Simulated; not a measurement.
# MP2/def2-SVP (core potential) run of BI3 (boron triiodide)

What is the electronic atomisation energy of BI3 (boron triiodide) at MP2/def2-SVP (core potential)? 

Program for the calculation: unnamed code.

## 1. Starting point

The species is BI3 (4 atoms), typed as a singlet with charge 0. SMILES: `IB(I)I`. The coordinates come from a PBE0-D4/def2-TZVP relaxation.

Bond lengths: I1–B2 2.110 Å, B2–I3 2.110 Å, B2–I4 2.110 Å. Angles: I1–B2–I3 120.0°, I1–B2–I4 120.0°, I3–B2–I4 120.0°.

## 2. A single-point energy at MP2/def2-SVP (core potential)

The input, molecule.yaml:

```yaml
crystal:
  periodic: [false, false, false]
  atoms:
    - symbol: I
      position_ang: [-1.308500, -0.295200, 1.615600]
    - symbol: B
      position_ang: [0.013900, -0.015100, -0.005100]
    - symbol: I
      position_ang: [1.876800, -1.006300, -0.030300]
    - symbol: I
      position_ang: [-0.526500, 1.256300, -1.600500]
basis:
  gaussian:
    orbitals: def2-SVP
accuracy: high
correlation:
  method: mp2
  frozen_orbitals: {B: 1, I: 4}
```

Run with:

```console
$ dft run molecule.yaml --threads 1 --pin off --max-ram 3480MiB --events-out events.jsonl --progress --plain --runs-dir runs
```

What it wrote:

```text
Warning: RAYON_NUM_THREADS=1 ignored (pool sized by the plan → 1); use --threads N
Functional definition: HF
  name "HF"
  exchange = exact_x
  correlation = 0
2268 factors; integrals over basis functions are off by at most 2.8e-9 eV
mean field evaluation 1: about -24888.1574 eV, gradient 1.9e1 eV
mean field evaluation 2: about -24888.3563 eV, gradient 2.0e1 eV
mean field evaluation 4: about -24889.9215 eV, gradient 2.0e0 eV
mean field evaluation 8: about -24889.9643 eV, gradient 9.0e-2 eV
mean field evaluation 16: about -24889.9644 eV, gradient 2.7e-8 eV
mean field -24889.96439074 eV, -914.6893203359 hartree, gradient 2.7e-8 eV, S^2 0.000000; 0 other end points of the search recorded, 0 dependent functions left out
13 core orbitals not correlated: weight in the atoms' cores, before any rotation towards them, 1.000 or more for the frozen orbitals, at most 0.000 for the correlated occupied ones
reference -24889.96439074 eV, -914.6893203359 hartree; 27, 27 occupied and 52, 52 virtual orbitals, 2268 factors
second order -12.12086647 eV of doubles, -0.00000000 eV of singles
Total energy: -24902.08525721 eV, -915.1347539630 hartree
```

Wall time 11 s (1 thread of Intel Xeon Platinum 8488C (Sapphire Rapids), shared host); peak memory 0.37 GiB.

## 3. The B atom at the same level

The input, input.yaml:

```yaml
crystal:
  periodic: [false, false, false]
  atoms:
    - {symbol: B, position_ang: [0.000000, 0.000000, 0.000000]}
basis:
  gaussian:
    orbitals: def2-SVP
total_charge: 0
magnetization:
  spin_polarized: true
  initial_magnetization: 1
correlation:
  method: mp2
  frozen_orbitals: {B: 1}
accuracy: high
```

Run the same way, it converges to -24.53643 Eh (log not shown).

## 4. The I atom at the same level

The input, molecule.yaml:

```yaml
crystal:
  periodic: [false, false, false]
  atoms:
    - {symbol: I, position_ang: [0.000000, 0.000000, 0.000000]}
basis:
  gaussian: {orbitals: def2-SVP}
magnetization: {spin_polarized: true, initial_magnetization: 1}
correlation: {method: mp2, frozen_orbitals: {I: 4}}
accuracy: high
```

Run with:

```console
$ dft run molecule.yaml --threads 1 --pin off --max-ram 3480MiB --events-out events.jsonl --progress --plain --runs-dir runs
```

What it wrote:

```text
Warning: RAYON_NUM_THREADS=1 ignored (pool sized by the plan → 1); use --threads N
Functional definition: HF
  name "HF"
  exchange = exact_x
  correlation = 0
228 factors; integrals over basis functions are off by at most 2.0e-9 eV
mean field evaluation 1: about -8072.1431 eV, gradient 3.5e0 eV
mean field evaluation 2: about -8072.1439 eV, gradient 3.5e0 eV
mean field evaluation 4: about -8072.2464 eV, gradient 2.5e-1 eV
mean field evaluation 8: about -8072.2470 eV, gradient 6.1e-8 eV
mean field evaluation 16: about -8072.2467 eV, gradient 2.5e-1 eV
mean field evaluation 32: about -8072.1441 eV, gradient 3.5e0 eV
mean field -8072.24702153 eV, -296.6496064756 hartree, gradient 2.3e-8 eV, S^2 0.755775; 3 other end points of the search recorded, 0 dependent functions left out
4 core orbitals not correlated: weight in the atoms' cores, before any rotation towards them, 1.000 or more for the frozen orbitals, at most 0.000 for the correlated occupied ones
reference -8072.24702153 eV, -296.6496064756 hartree; 9, 8 occupied and 13, 14 virtual orbitals, 228 factors
second order -2.64909287 eV of doubles, -0.00000000 eV of singles
Total energy: -8074.89611440 eV, -296.7469588429 hartree
```

It took 0.38 s on 1 thread of Intel Xeon Platinum 8488C (Sapphire Rapids), shared host.

## 5. Outcome

At MP2/def2-SVP (core potential), 13 core orbitals frozen:

| quantity | value |
| --- | --- |
| molecule: total energy | -915.13475 Eh |
| molecule: correlation energy (13 core orbitals frozen) | -445.4 mEh |
| B atom: total energy | -24.53643 Eh |
| B atom: correlation energy (1 core orbital frozen) | -35.9 mEh |
| B atom: ⟨S²⟩ | 0.756 |
| I atom: total energy | -296.74696 Eh |
| I atom: correlation energy (4 core orbitals frozen) | -97.4 mEh |
| I atom: ⟨S²⟩ | 0.756 |
| electronic atomisation energy | 9.727 eV |

Taking the molecule apart into free atoms costs 9.73 eV (938 kJ/mol), before zero-point energy and without spin-orbit coupling.
